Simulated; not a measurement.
# C2H5FSSi, SMILES F[SiH2]CC=S: a ladder of methods at one geometry

Run with an electronic-structure code, Python API.

Script `methods_c2h5fssi.py`:
```python
from pathlib import Path
import warnings

import dft as az
import numpy as np

GEOMETRY = """
F    -1.90110   -0.81800    0.77940
Si   -1.30220    0.38710   -0.12690
C     0.39440   -0.14070   -0.57640
C     1.34980   -0.43940    0.64160
S     2.65180    0.42760    0.99340
H    -2.11600    0.58470   -1.35360
H    -1.26430    1.65280    0.66000
H     0.41440   -1.04530   -1.16270
H     0.90410    0.63740   -1.14870
H     0.95220   -1.29730    1.29690
"""


def main() -> None:
    warnings.simplefilter("ignore", az.DeckWarning)

    geometry = az.Crystal.molecule()
    for line in GEOMETRY.strip().splitlines():
        symbol, *xyz = line.split()
        geometry = geometry.atom(symbol, [float(v) for v in xyz])

    job = (
        geometry.calculation()
        .basis(gaussian="def2-SVP")
        .scf(lower_state_search="off")
    )

    print("functional    E (Ha)        dipole (D)   HOMO (eV)  LUMO (eV)")
    for name in ["cam_b3lyp", "lda", "hse06", "pbe0", "lc_wpbe"]:
        rep = job.functional(name).forces().orbitals().run(threads=1, runs_dir="runs").report
        lines = Path(rep["orbitals_path"]).read_text().splitlines()
        field_of = lambda key: [line.split("=")[1].strip() for line in lines if line.startswith(key)]
        orbitals = [(27.211386 * float(e), s, float(n)) for e, s, n in zip(field_of("Ene="), field_of("Spin="), field_of("Occup="))]
        homo = max(e for e, _, n in orbitals if n > 0.5)
        lumo = min(e for e, _, n in orbitals if n < 0.5)
        dipole = 4.803205 * np.linalg.norm(rep["charge_distribution"]["dipole_moment_e_ang"])
        print(f"{name:10s} {rep['free_energy_ev'] / 27.211386246:14.6f} {dipole:9.3f} {homo:11.3f} {lumo:10.3f}")


if __name__ == "__main__":
    main()
```

`python methods_c2h5fssi.py` gives:
```text
functional    E (Ha)        dipole (D)   HOMO (eV)  LUMO (eV)
cam_b3lyp     -866.360902     1.743      -7.764     -0.908
lda           -862.500040     1.673      -5.297     -3.243
hse06         -865.943566     1.806      -6.101     -2.568
pbe0          -865.965954     1.809      -6.504     -2.185
lc_wpbe       -866.101027     1.845      -9.253      0.097
```

Reading the output:
- The settings weren't tested for convergence.
- The geometry is a force-field or estimated start, not a minimum of this method, and the basis set is short of its limit. A lower total doesn't mark the better method: functionals have no common bound, and MP2 and coupled cluster aren't variational.
- Levels such as HOMO and LUMO are orbital energies: with these approximate functionals they aren't the ionisation energy and electron affinity, and their gap isn't the fundamental gap.
- hse06 follows the composition of plane-wave codes, whose totals differ by tens of mHa, up to about 0.1 Ha, from the form usual in Gaussian-basis programs (wpbeh).
- Run time: 11 s on 1 thread of Intel(R) Xeon(R) 6975P-C (Granite Rapids) (shared host), peak memory 0.27 GiB.

(Lines on the test bed's own set-up are left out of the output.)
